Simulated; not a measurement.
# Si3Sn: one candidate of a structure search, part 2 of 3

The task: take a trial cell of Si3Sn to zero force and stress.

DFT PBE, scalar-relativistic, plane waves, PAW.

## 4. Full relaxation

The end of the coarse run is made exact in the group found at a tolerance of 0.06 Å and reduced to its primitive cell.

The input, input.yaml:

```yaml
crystal:
  lattice:
    - [3.0465780699, 0.0, 0.0]
    - [0.0, 3.0465780699, 0.0]
    - [0.0, 0.0, 8.0577997179]
  atoms:
    - { symbol: Si, position: [0.5, 0.5, 0.315302629] }
    - { symbol: Si, position: [0.0, 0.0, 0.5] }
    - { symbol: Si, position: [0.5, 0.5, 0.684697371] }
    - { symbol: Sn, position: [0.0, 0.0, 0.0] }
basis:
  ecutwfc: 420
kpoints:
  mp_grid: { grid: [16, 16, 6] }
hamiltonian:
  xc: pbe
scf:
  occupations: { method: gaussian, width: 0.1 }
output:
  forces: true
  stress: true
  eigenvalues: true
  write_density: true
  write_potential: true
  elf: true
  volumetric_format: npy
relax:
  adjacent_minimum: "off"
  f_tol: 0.01
  max_steps: 80
  cell: { stress_tol: 0.05 }
```

Started as:

```bash
$ dft run input.yaml --threads 1 --pin off --max-ram 2560MiB --backend cpu --events-out ev --progress --plain --runs-dir out
```

Log:

```text
Warning: RAYON_NUM_THREADS=1 ignored (pool sized by the plan → 1); use --threads N
Engine: dft, x86_64-unknown-linux-gnu
Pseudopotentials: kind: paw
Pseudopotential: Si, paw, valence charge 4, recommended cutoff 420 eV (normal), Si.paw
Pseudopotential: Sn, paw, valence charge 14, recommended cutoff 420 eV (normal), Sn.paw
Functional definition: PBE
  parameter kappa = 0.804
  parameter beta = 0.06672455060314922
  exchange = pbe_x(kappa = kappa, mu = beta*pi^2/3)
  correlation = pbe_c(beta = beta)
Crystal: 4 atoms, lattice volume = 74.790 Å³
Basis set: ecut = 420 eV, 1443 PW (Γ), exchange–correlation on 48×48×108 points (8 copies of the dense FFT grid, shifted against one another)
Bands: 17, of which v1, the nominal top of the filled ones, is band 13 counted from 1 (12 counted from 0)
Symmetry: 16 space group operations
Space group: P4/mmm (ITA 123), of the structure as read, at distance tolerance 4.2e-5 Å
k-points: 180 of 1536
Non-local potential: Si, projectors of the file, l = 0: 2, l = 1: 2, l = 2: 2
Non-local potential: Sn, projectors of the file, l = 0: 2, l = 1: 2, l = 2: 2, l = 3: 2
PAW form: soft (Blöchl's): semilocal exchange-correlation on the pseudo side does not see the compensation charge
PAW one-centre angular grid: Si, 110 points (default); XC on 64 Gauss nodes
PAW one-centre angular grid: Sn, 590 points (default); XC on 64 Gauss nodes
Initial density: superposition of atomic densities (neutral atoms: chi_scale 0, normalization atom), corrected by the library's trained network
Initial wavefunctions: pseudopotential atomic-orbital guess
Functional: x = pbe(κ = 0.804, μ = 0.2195149727645171), c = pbe(β = 0.06672455060314922)
SCF iter   1: F=—  HF=-7929.667507 eV  |F-HF|=—  |Δ(HF+E_count)|=         —  Δρ=1.91e-3  dr2=3.32e-3  ethr=1.77e-3  ⟨swp⟩=7.0  Hψ=39380  notcnv=0  defer=15
automatic band count: the SCF goes on with 21 bands, as 17 were too few: the levels above may hold too much charge
preconditioner: auto → Kerker (q_TF=auto, 2.288 Å⁻¹)  [metal: Δε(μ)=0.002 eV  Ē_g=15.315 eV  σ=0.100 eV  W_gap=0.01  n_scr=16 (ndim 8)  ℏωp=21.9 eV  f_vac=0.000  D(μ)=1.47/eV (n_scr^D=4)]
SCF iter   2: F=—  HF=-7929.667050 eV  |F-HF|=—  |Δ(HF+E_count)|=   4.56e-4  Δρ=9.84e-4  dr2=5.76e-4  ethr=1.28e-5  ⟨swp⟩=2.8  Hψ=7509  notcnv=0  defer=20
SCF iter   3: F=—  HF=-7929.667149 eV  |F-HF|=—  |Δ(HF+E_count)|=   9.89e-5  Δρ=3.00e-4  dr2=7.08e-5  ethr=2.21e-6  ⟨swp⟩=2.1  Hψ=4805  notcnv=0  defer=20
SCF iter   4: F=—  HF=-7929.667163 eV  |F-HF|=—  |Δ(HF+E_count)|=   1.36e-5  Δρ=5.41e-5  dr2=3.55e-6  ethr=2.72e-7  ⟨swp⟩=2.1  Hψ=5721  notcnv=0  defer=20
SCF iter   5: F=—  HF=-7929.667163 eV  |F-HF|=—  |Δ(HF+E_count)|=   2.25e-7  Δρ=1.12e-5  dr2=1.09e-7  ethr=1.36e-8  ⟨swp⟩=2.5  Hψ=5435  notcnv=0  defer=20
SCF iter   6: F=-7929.667163 eV  HF=-7929.667163 eV  |F-HF|=4.59e-10  |Δ(HF+E_count)|=   2.73e-8  Δρ=1.94e-6  dr2=4.15e-9  ethr=3.85e-10  ⟨swp⟩=11.6  Hψ=24298  notcnv=0
SCF 1 converged in 6 iterations: F = -7929.667163 eV  dr2 = 4.15e-9
relax step   1: F+E_penalty+E_count = -7929.66716273 eV  Δ(F+E_penalty+E_count) = +0.000e0 eV  max|allowed force component| = 7.577e-2 eV/Å  Δτ_max = 0.0000 Å  P = -0.088 GPa  Ω = 74.790 Å³  (6 SCF iters, dr2 threshold 1.00e-7 eV, accepted)
Crystal: 4 atoms, lattice volume = 74.840 Å³
Basis set: ecut = 420 eV, 1475 PW (Γ), exchange–correlation on 48×48×108 points (8 copies of the dense FFT grid, shifted against one another)
Bands: 21, of which v1, the nominal top of the filled ones, is band 13 counted from 1 (12 counted from 0)
Initial density: handed on by an earlier stage of this run
Initial wavefunctions: those handed on with the density
iter 1 solved again at ethr=5.50e-5 eV; its pass at ethr=3.10e-3 eV (dr2=1.43e-2 eV) is discarded
SCF iter   1: F=—  HF=-7929.723810 eV  |F-HF|=—  |Δ(HF+E_count)|=         —  Δρ=1.95e-3  dr2=1.43e-2  ethr=5.50e-5  ⟨swp⟩=1.2  Hψ=23301  notcnv=0
preconditioner: auto → Kerker (q_TF=auto, 2.288 Å⁻¹)  [metal: Δε(μ)=0.013 eV  Ē_g=15.259 eV  σ=0.100 eV  W_gap=0.07  n_scr=16 (ndim 8)  ℏωp=21.9 eV  f_vac=0.000  D(μ)=1.97/eV (n_scr^D=8)]
SCF iter   2: F=—  HF=-7929.722678 eV  |F-HF|=—  |Δ(HF+E_count)|=   1.13e-3  Δρ=1.19e-3  dr2=5.37e-3  ethr=5.49e-5  ⟨swp⟩=1.0  Hψ=3780  notcnv=0
SCF iter   3: F=—  HF=-7929.722003 eV  |F-HF|=—  |Δ(HF+E_count)|=   6.76e-4  Δρ=1.22e-4  dr2=1.37e-5  ethr=2.07e-5  ⟨swp⟩=1.5  Hψ=3910  notcnv=0
SCF iter   4: F=—  HF=-7929.722022 eV  |F-HF|=—  |Δ(HF+E_count)|=   1.94e-5  Δρ=3.88e-5  dr2=1.57e-6  ethr=5.28e-8  ⟨swp⟩=2.2  Hψ=5507  notcnv=0
SCF iter   5: F=-7929.722022 eV  HF=-7929.722022 eV  |F-HF|=1.05e-7  |Δ(HF+E_count)|=   2.69e-7  Δρ=9.52e-6  dr2=1.54e-7  ethr=1.54e-9  ⟨swp⟩=11.1  Hψ=27332  notcnv=0
SCF 2 converged in 5 iterations: F = -7929.722022 eV  dr2 = 1.54e-7
relax step   2: F+E_penalty+E_count = -7929.72202201 eV  Δ(F+E_penalty+E_count) = -5.486e-2 eV  max|allowed force component| = 1.184e-1 eV/Å  Δτ_max = 0.0077 Å  P = -0.565 GPa  Ω = 74.840 Å³  energy of the carried Pulay correction = -9.305e-6 eV  (5 SCF iters, dr2 threshold 4.00e-7 eV, accepted)
Crystal: 4 atoms, lattice volume = 74.301 Å³
Basis set: ecut = 420 eV, 1481 PW (Γ), exchange–correlation on 48×48×108 points (8 copies of the dense FFT grid, shifted against one another)
iter 1 solved again at ethr=4.30e-4 eV; its pass at ethr=3.10e-3 eV (dr2=1.12e-1 eV) is discarded
SCF iter   1: F=—  HF=-7929.822344 eV  |F-HF|=—  |Δ(HF+E_count)|=         —  Δρ=4.58e-3  dr2=1.12e-1  ethr=4.30e-4  ⟨swp⟩=1.2  Hψ=23866  notcnv=0
preconditioner: auto → Kerker (q_TF=auto, 2.290 Å⁻¹)  [metal: Δε(μ)=0.005 eV  Ē_g=15.260 eV  σ=0.100 eV  W_gap=0.03  n_scr=16 (ndim 8)  ℏωp=22.0 eV  f_vac=0.000  D(μ)=2.58/eV (n_scr^D=16)]
SCF iter   2: F=—  HF=-7929.812776 eV  |F-HF|=—  |Δ(HF+E_count)|=   9.57e-3  Δρ=2.46e-3  dr2=2.92e-2  ethr=4.30e-4  ⟨swp⟩=1.0  Hψ=3780  notcnv=0
SCF iter   3: F=—  HF=-7929.809394 eV  |F-HF|=—  |Δ(HF+E_count)|=   3.38e-3  Δρ=3.83e-4  dr2=1.56e-4  ethr=1.12e-4  ⟨swp⟩=1.0  Hψ=3789  notcnv=0
SCF iter   4: F=—  HF=-7929.809433 eV  |F-HF|=—  |Δ(HF+E_count)|=   3.87e-5  Δρ=8.59e-5  dr2=9.71e-6  ethr=6.00e-7  ⟨swp⟩=2.5  Hψ=5577  notcnv=0
SCF iter   5: F=—  HF=-7929.809431 eV  |F-HF|=—  |Δ(HF+E_count)|=   2.22e-6  Δρ=2.46e-5  dr2=8.74e-7  ethr=3.73e-8  ⟨swp⟩=2.3  Hψ=5594  notcnv=0
SCF iter   6: F=-7929.809431 eV  HF=-7929.809431 eV  |F-HF|=2.37e-8  |Δ(HF+E_count)|=   1.01e-7  Δρ=6.95e-6  dr2=6.43e-8  ethr=1.54e-9  ⟨swp⟩=10.8  Hψ=26519  notcnv=0
SCF 3 converged in 6 iterations: F = -7929.809431 eV  dr2 = 6.43e-8
relax step   3: F+E_penalty+E_count = -7929.80943057 eV  Δ(F+E_penalty+E_count) = -8.741e-2 eV  max|allowed force component| = 5.798e-2 eV/Å  Δτ_max = 0.0208 Å  P = -0.325 GPa  Ω = 74.301 Å³  energy of the carried Pulay correction = +9.005e-5 eV  (6 SCF iters, dr2 threshold 4.00e-7 eV, accepted)
[... from here on, the SCF cycles and remarks between the steps are left out ...]
relax step   4: F+E_penalty+E_count = -7929.89955174 eV  Δ(F+E_penalty+E_count) = -9.012e-2 eV  max|allowed force component| = 5.247e-2 eV/Å  Δτ_max = 0.0067 Å  P = +0.706 GPa  Ω = 73.030 Å³  energy of the carried Pulay correction = +3.269e-4 eV  (6 SCF iters, dr2 threshold 4.00e-7 eV, accepted)
relax step   5: F+E_penalty+E_count = -7929.92030924 eV  Δ(F+E_penalty+E_count) = -2.076e-2 eV  max|allowed force component| = 9.706e-2 eV/Å  Δτ_max = 0.0382 Å  P = -0.630 GPa  Ω = 74.122 Å³  energy of the carried Pulay correction = +1.232e-4 eV  (5 SCF iters, dr2 threshold 4.00e-7 eV, accepted)
relax step   6: F+E_penalty+E_count = -7929.91118994 eV  Δ(F+E_penalty+E_count) = +9.119e-3 eV  max|allowed force component| = 2.638e-1 eV/Å  Δτ_max = 0.0721 Å  P = +0.728 GPa  Ω = 71.666 Å³  energy of the carried Pulay correction = +5.856e-4 eV  (5 SCF iters, dr2 threshold 4.00e-7 eV, rejected (line search))
relax step   7: F+E_penalty+E_count = -7929.92461837 eV  Δ(F+E_penalty+E_count) = -4.309e-3 eV  max|allowed force component| = 5.900e-2 eV/Å  Δτ_max = 0.0148 Å  P = +0.227 GPa  Ω = 72.945 Å³  energy of the carried Pulay correction = +3.429e-4 eV  (8 SCF iters, accepted)
relax step   8: F+E_penalty+E_count = -7929.92057421 eV  Δ(F+E_penalty+E_count) = +4.044e-3 eV  max|allowed force component| = 2.868e-1 eV/Å  Δτ_max = 0.0257 Å  P = -0.260 GPa  Ω = 73.002 Å³  energy of the carried Pulay correction = +3.321e-4 eV  (5 SCF iters, dr2 threshold 4.00e-7 eV, rejected (line search))
relax step   9: F+E_penalty+E_count = -7929.92712227 eV  Δ(F+E_penalty+E_count) = -2.504e-3 eV  max|allowed force component| = 1.623e-2 eV/Å  Δτ_max = 0.0008 Å  P = +0.005 GPa  Ω = 73.119 Å³  energy of the carried Pulay correction = +3.101e-4 eV  (8 SCF iters, accepted)
relax step  10: F+E_penalty+E_count = -7929.92991925 eV  Δ(F+E_penalty+E_count) = -2.797e-3 eV  max|allowed force component| = 6.701e-2 eV/Å  Δτ_max = 0.0109 Å  P = -0.270 GPa  Ω = 73.468 Å³  energy of the carried Pulay correction = +2.447e-4 eV  (4 SCF iters, dr2 threshold 4.00e-7 eV, accepted)
relax step  11: F+E_penalty+E_count = -7929.92663652 eV  Δ(F+E_penalty+E_count) = +3.283e-3 eV  max|allowed force component| = 1.547e-1 eV/Å  Δτ_max = 0.0336 Å  P = -0.328 GPa  Ω = 73.989 Å³  energy of the carried Pulay correction = +1.477e-4 eV  (5 SCF iters, dr2 threshold 2.81e-7 eV, rejected (line search))
relax step  12: F+E_penalty+E_count = -7929.93047541 eV  Δ(F+E_penalty+E_count) = -5.562e-4 eV  max|allowed force component| = 3.449e-3 eV/Å  Δτ_max = 0.0086 Å  P = -0.120 GPa  Ω = 73.429 Å³  energy of the carried Pulay correction = +2.521e-4 eV  (7 SCF iters, accepted)
relax step  13: F+E_penalty+E_count = -7929.93054446 eV  Δ(F+E_penalty+E_count) = -6.906e-5 eV  max|allowed force component| = 7.529e-4 eV/Å  Δτ_max = 0.0002 Å  P = -0.006 GPa  Ω = 73.310 Å³  energy of the carried Pulay correction = +2.743e-4 eV  (4 SCF iters, dr2 threshold 4.16e-8 eV, accepted)
Basis set: ecut = 420 eV, 1455 PW (Γ), exchange–correlation on 48×48×96 points (8 copies of the dense FFT grid, shifted against one another)
Initial wavefunctions: pseudopotential atomic-orbital guess (no wavefunctions were taken with the density)
iter 1 solved again at ethr=3.72e-7 eV; its pass at ethr=3.10e-3 eV (dr2=9.68e-5 eV) is discarded
SCF iter   1: F=—  HF=-7929.932636 eV  |F-HF|=—  |Δ(HF+E_count)|=         —  Δρ=1.11e-4  dr2=9.22e-7  ethr=3.72e-7  ⟨swp⟩=2.9  Hψ=30295  notcnv=0
preconditioner: auto → Kerker (q_TF=auto, 2.295 Å⁻¹)  [metal: Δε(μ)=0.018 eV  Ē_g=15.341 eV  σ=0.100 eV  W_gap=0.10  n_scr=16 (ndim 8)  ℏωp=22.1 eV  f_vac=0.000  D(μ)=1.63/eV (n_scr^D=8)]
SCF iter   2: F=—  HF=-7929.932672 eV  |F-HF|=—  |Δ(HF+E_count)|=   3.56e-5  Δρ=5.92e-5  dr2=2.61e-7  ethr=3.54e-9  ⟨swp⟩=2.8  Hψ=6073  notcnv=0
SCF iter   3: F=—  HF=-7929.932674 eV  |F-HF|=—  |Δ(HF+E_count)|=   2.60e-6  Δρ=3.64e-6  dr2=2.24e-9  ethr=1.00e-9  ⟨swp⟩=2.0  Hψ=5839  notcnv=0
SCF iter   4: F=—  HF=-7929.932674 eV  |F-HF|=—  |Δ(HF+E_count)|=   6.37e-9  Δρ=7.29e-7  dr2=1.98e-10  ethr=8.60e-12  ⟨swp⟩=2.0  Hψ=6138  notcnv=0
SCF iter   5: F=-7929.932674 eV  HF=-7929.932674 eV  |F-HF|=1.82e-12  |Δ(HF+E_count)|=  1.25e-10  Δρ=1.03e-7  dr2=7.40e-12  ethr=1.00e-12  ⟨swp⟩=6.6  Hψ=15767  notcnv=0
SCF 14 converged in 5 iterations: F = -7929.932674 eV  dr2 = 7.40e-12
relax step  14: F+E_penalty+E_count = -7929.93267441 eV  Δ(F+E_penalty+E_count) = -2.130e-3 eV  max|allowed force component| = 8.065e-4 eV/Å  Δτ_max = 0.0000 Å  P = +0.023 GPa  Ω = 73.310 Å³  stress off target by 3.86e-2 GPa  SCF on the basis re-selected at this cell (its energy is not comparable with the rows above)  (5 SCF iters)
basis re-selected at this cell: Δ(F+E_penalty+E_count) = -2.130e-3 eV, ΔP = +0.029 GPa vs the last step (what re-selecting the basis moved, of the pressure what is left beyond the Pulay correction that the steps carried, after the strain that the cell walked since its last selection, with what the two solves' SCF thresholds leave and, on support functions, any second-order correction that the steps lacked; it is no measure of the basis error at this ecutwfc). The dense FFT grid was sized anew with the basis: this SCF ran on 24×24×48 points, the steps before it on 24×24×54, so part of this shift can come from that change (see relax.cell in the input reference). This SCF's stress stands 3.86e-2 GPa from its target on what of the cell is left free (relax.cell.stress_tol is 5.00e-2 GPa) and its largest allowed force component is 8.06e-4 eV/Å (relax.f_tol is 1.00e-2 eV/Å): within both
SCF converged after 5 iterations
Free energy (F): -7929.932674 eV
Harris-Foulkes:  -7929.932674 eV  (|F-HF|=1.82e-12)
Internal energy: -7929.924523 eV  (E = F + TS)
E sigma→0 (E₀):  -7929.928599 eV
Entropy (-TS):   -0.008151 eV (-2.038 meV/atom)
Fermi energy:    10.189499 eV
--- Per-component energies (eV) ---
  E_band       = -34.240045
  E_kinetic    = 306.065221
  E_local      = -1132.239844  (includes V_loc(G=0)·N_el)
  E_nonlocal   = 44.093756
  E_hartree    = 672.223262
  E_xc         = -549.712613
  E_vxc        = -238.132155  (∫ρ·V_xc dr)
  E_paw        = -5671.298036  (= ΣΔE_a)
  E_vpaw       = -358.473474  (= ΣTr[D̂ρ^β])
  E_aug_tail   = 0.000021  (compensation charges beyond the density's cutoff)
  E_ewald      = -1599.056290
  E_smearing   = -0.008151  (= −TS)
  E_closure    = 0.000000  (closes the sum)
  Σ components = -7929.932674   (vs F -7929.932674, Δ=0.00e0)
--- Forces (eV/Å), atoms counted from 1 ---
  atom   1  Si     0.00000000     0.00000000    -0.00080650
  atom   2  Si    -0.00000000     0.00000000     0.00000000
  atom   3  Si     0.00000000     0.00000000     0.00080650
  atom   4  Sn     0.00000000     0.00000000     0.00000000
  max |Σ_I F_I| component: 4.44e-31 eV/Å
--- Stress (GPa, compression-positive) ---
        0.038566       0.000000       0.000000
        0.000000       0.038566       0.000000
        0.000000       0.000000      -0.009168
  P = ⅓ Tr σ = 0.0227 GPa (0.227 kbar)
--- Band table (eV; the first three rows and the last of 180) ---
  k-point 0: bands = ["-11.5179", "-11.4479", "-11.3604", "-11.3604", "-11.3124", "-3.1844", "0.6099", "0.9549", "8.9160", "8.9160", "9.5390", "9.7840", "10.5736", "12.5736", "12.9938", "12.9938", "13.9446", "13.9446", "14.0397", "16.3132", "16.3543"]
  k-point 1: bands = ["-11.5179", "-11.4478", "-11.3604", "-11.3604", "-11.3124", "-3.1399", "-0.1186", "1.8967", "8.0153", "8.9428", "8.9428", "10.1080", "11.6109", "12.5575", "12.5575", "12.5908", "14.1964", "14.5787", "14.5787", "16.0493", "16.6688"]
  k-point 2: bands = ["-11.5179", "-11.4476", "-11.3604", "-11.3604", "-11.3124", "-3.0380", "-0.7259", "3.1666", "6.3091", "9.0001", "9.0001", "10.1477", "12.0798", "12.0798", "12.3939", "12.6267", "15.1099", "15.6464", "15.6464", "15.6924", "17.4738"]
  k-point 179: bands = ["-11.4422", "-11.4195", "-11.4195", "-11.3463", "-11.2403", "2.4442", "3.8123", "4.2077", "4.2077", "5.2777", "5.6732", "6.5224", "6.5224", "9.6628", "10.6448", "11.1951", "11.1951", "12.1020", "12.8965", "13.0116", "13.0116"]
--- Relaxed structure (13 steps of the walk, 10 accepted, 1 SCFs on fresh bases) ---
  F+E_penalty+E_count = -7929.93267441 eV   max|allowed force component| = 8.065e-4 eV/Å   (the final SCF, on the basis selected at the relaxed cell)
  cell:  # Å, volume = 73.3102 Å³
    - [3.2864455390723553, -7.83360423858408e-34, 0.0]
    - [1.4448647817832858e-33, 3.2864455390723553, 0.0]
    - [0.0, 0.0, 6.787529308128782]
  atoms:
    - { symbol: Si, position: [0.5, 0.5, 0.3153727115049664] }
    - { symbol: Si, position: [-1.037140274273038e-35, -1.4816289632471973e-36, 0.5] }
    - { symbol: Si, position: [0.5, 0.5, 0.6846272884950337] }
    - { symbol: Sn, position: [-2.4693816054119953e-36, 4.444886889741592e-36, 0.0] }
```

Wall time 4.4 min (1 thread of Intel Xeon Platinum 8259CL at 2.50GHz (Skylake/Cascade Lake), shared host); peak memory 0.6 GiB.

Step by step:

| step | energy from step 1 (eV/cell) | largest force component (eV/Å) | pressure (GPa) | volume (Å³) |
| --- | --- | --- | --- | --- |
| 1 | 0.0000 | 0.0758 | -0.09 | 74.79 |
| 2 | -0.0549 | 0.1184 | -0.57 | 74.84 |
| 3 | -0.1423 | 0.0580 | -0.33 | 74.30 |
| 4 | -0.2324 | 0.0525 | 0.71 | 73.03 |
| 5 | -0.2531 | 0.0971 | -0.63 | 74.12 |
| 6 | -0.2440 | 0.2638 | 0.73 | 71.67 |
| 7 | -0.2575 | 0.0590 | 0.23 | 72.94 |
| 8 | -0.2534 | 0.2868 | -0.26 | 73.00 |
| 9 | -0.2600 | 0.0162 | 0.00 | 73.12 |
| 10 | -0.2628 | 0.0670 | -0.27 | 73.47 |
| 11 | -0.2595 | 0.1547 | -0.33 | 73.99 |
| 12 | -0.2633 | 0.0034 | -0.12 | 73.43 |
| 13 | -0.2634 | 0.0008 | -0.01 | 73.31 |
| 14 | -0.2655 | 0.0008 | 0.02 | 73.31 |

Step 1 is the start. Step 14 repeats the geometry before it on a plane-wave basis chosen anew for that cell, so its energy need not be comparable with the rows above. Steps 6, 8, 11 were tried and not accepted.

|  | before | after | change |
| --- | --- | --- | --- |
| a (Å) | 3.047 | 3.286 | +7.9 % |
| b (Å) | 3.047 | 3.286 | +7.9 % |
| c (Å) | 8.058 | 6.788 | -15.8 % |
| volume (Å³/atom) | 18.70 | 18.33 | -2.0 % |
| shortest distance (Å) | 2.618 | 2.506 | -4.3 % |
| space group (0.01 Å) | P4/mmm | P4/mmm | same |

Forces and stress were held to the start's 16 operations: a distortion of lower symmetry was not tested.

Density in a lattice plane of the grid's cell (edges 3.29 and 6.79 Å, at 0.000 of the third edge), which holds Si and Sn.

Ten even steps from ' ' (0.04 e/Å³) to '@' (16.56 e/Å³):
```
++==..              ..==
....                  ..
                        
                        
                        
                        
                        
                        
                        
                        
                        
                        
                        
                        
                        
                        
                        
....                  ..
++==..              ..==
@@**::              ::**
```
Columns run along the first of these edges and rows up along the second, over one cell in 12 and 20 even steps from the bottom left corner. Atoms in the plane (fractional): Si at (1.00, 0.50), Sn at (1.00, 0.00).

ELF in the same plane.

Values, 12 rows by 6 columns:
```
0.13 0.30 0.33 0.27 0.33 0.30
0.28 0.28 0.24 0.18 0.24 0.28
0.20 0.20 0.19 0.18 0.19 0.20
0.56 0.51 0.31 0.22 0.31 0.51
0.46 0.65 0.45 0.19 0.45 0.65
0.68 0.41 0.46 0.15 0.46 0.41
0.46 0.65 0.45 0.19 0.45 0.65
0.56 0.51 0.31 0.22 0.31 0.51
0.20 0.20 0.19 0.18 0.19 0.20
0.28 0.28 0.24 0.18 0.24 0.28
0.13 0.30 0.33 0.27 0.33 0.30
0.00 0.11 0.33 0.32 0.33 0.11
```
Columns run along the first of these edges and rows up along the second, over one cell in 6 and 12 even steps from the bottom left corner. Atoms in the plane (fractional): Si at (1.00, 0.50), Sn at (1.00, 0.00).

Both are smooth fields of the valence electrons: close to the nuclei they are not physical.

Maxima of ELF outside the ion cores: 0.84 beside Si, off the lines to its neighbours, 1.0 Å from Si; 0.75 on the Si–Si line, 0.9 Å from Si.

## 5. Changing settings: structure, mp_grid.shift [0.5, 0.5, 0.5], spin_polarized true

The input, input.yaml:

```yaml
crystal:
  lattice:
    - [3.2864455391, 0.0, 0.0]
    - [0.0, 3.2864455391, 0.0]
    - [0.0, 0.0, 6.7875293081]
  atoms:
    - { symbol: Si, position: [0.5, 0.5, 0.3153727115], spin: 0.2 }
    - { symbol: Si, position: [0.0, 0.0, 0.5], spin: 0.2 }
    - { symbol: Si, position: [0.5, 0.5, 0.6846272885], spin: 0.2 }
    - { symbol: Sn, position: [0.0, 0.0, 0.0], spin: 0.2 }
basis:
  ecutwfc: 420
kpoints:
  mp_grid: { grid: [16, 16, 6], shift: [0.5, 0.5, 0.5] }
hamiltonian:
  xc: pbe
scf:
  occupations: { method: gaussian, width: 0.1 }
output:
  forces: true
  eigenvalues: true
  stress: true
magnetization:
  spin_polarized: true
```

Started as:

```bash
$ dft run input.yaml --threads 1 --pin off --max-ram 2560MiB --backend cpu --events-out ev --progress --plain --runs-dir out
```

Log, shortened:

```text
Warning: RAYON_NUM_THREADS=1 ignored (pool sized by the plan → 1); use --threads N
[...]
[... 4 set-up lines as earlier in the session ...]
[...]
Crystal: 4 atoms, lattice volume = 73.310 Å³
Basis set: ecut = 420 eV, 1455 PW (Γ), exchange–correlation on 48×48×96 points (8 copies of the dense FFT grid, shifted against one another)
[...]
WARN: the starting moments were not kept: the SCF closed with an absolute magnetisation of 2.1e-6 μB, where they sum to 0.8 μB in size (4 sites). That is at most 0.1 of that sum. Measured as dr2_m measures the in/out step, that magnetisation stands 2.8e-13 eV from none, at or under the [...]
  atom   2  Si    -0.00000000    -0.00000000     0.00000000
  atom   3  Si     0.00000000     0.00000000    -0.00455152
  atom   4  Sn     0.00000000     0.00000000     0.00000000
[...]
--- Stress (GPa, compression-positive) ---
        0.371644       0.000000       0.000000
        0.000000       0.371644       0.000000
        0.000000       0.000000      -1.370941
  P = ⅓ Tr σ = -0.2092 GPa (-2.092 kbar)
--- Band table (eV; the first three rows and the last of 216) ---
  k-point 0 ↑: bands = ["-11.5306", "-11.4606", "-11.3752", "-11.3751", "-11.3286", "-3.1412", "0.3029", "1.3622", "8.4843", "8.7836", "9.0001", "10.3646", "10.9896", "12.5534", "12.6858", "12.7838", "13.8946", "13.9813"]
[...]
```

Wall time 24 s (1 thread of Intel Xeon Platinum 8259CL at 2.50GHz (Skylake/Cascade Lake), shared host); peak memory 0.55 GiB.

```csv
run,ending,energy change,pressure (GPa),gap (eV),force (eV/Å),cycles,time
step 4,converged,0,0.0,0.00,0.00,-,4.4 min
variant,converged,+0.9 meV/atom,-0.2,0.00,0.00,13,24 s
```


(Continued in part 3 of 3.)
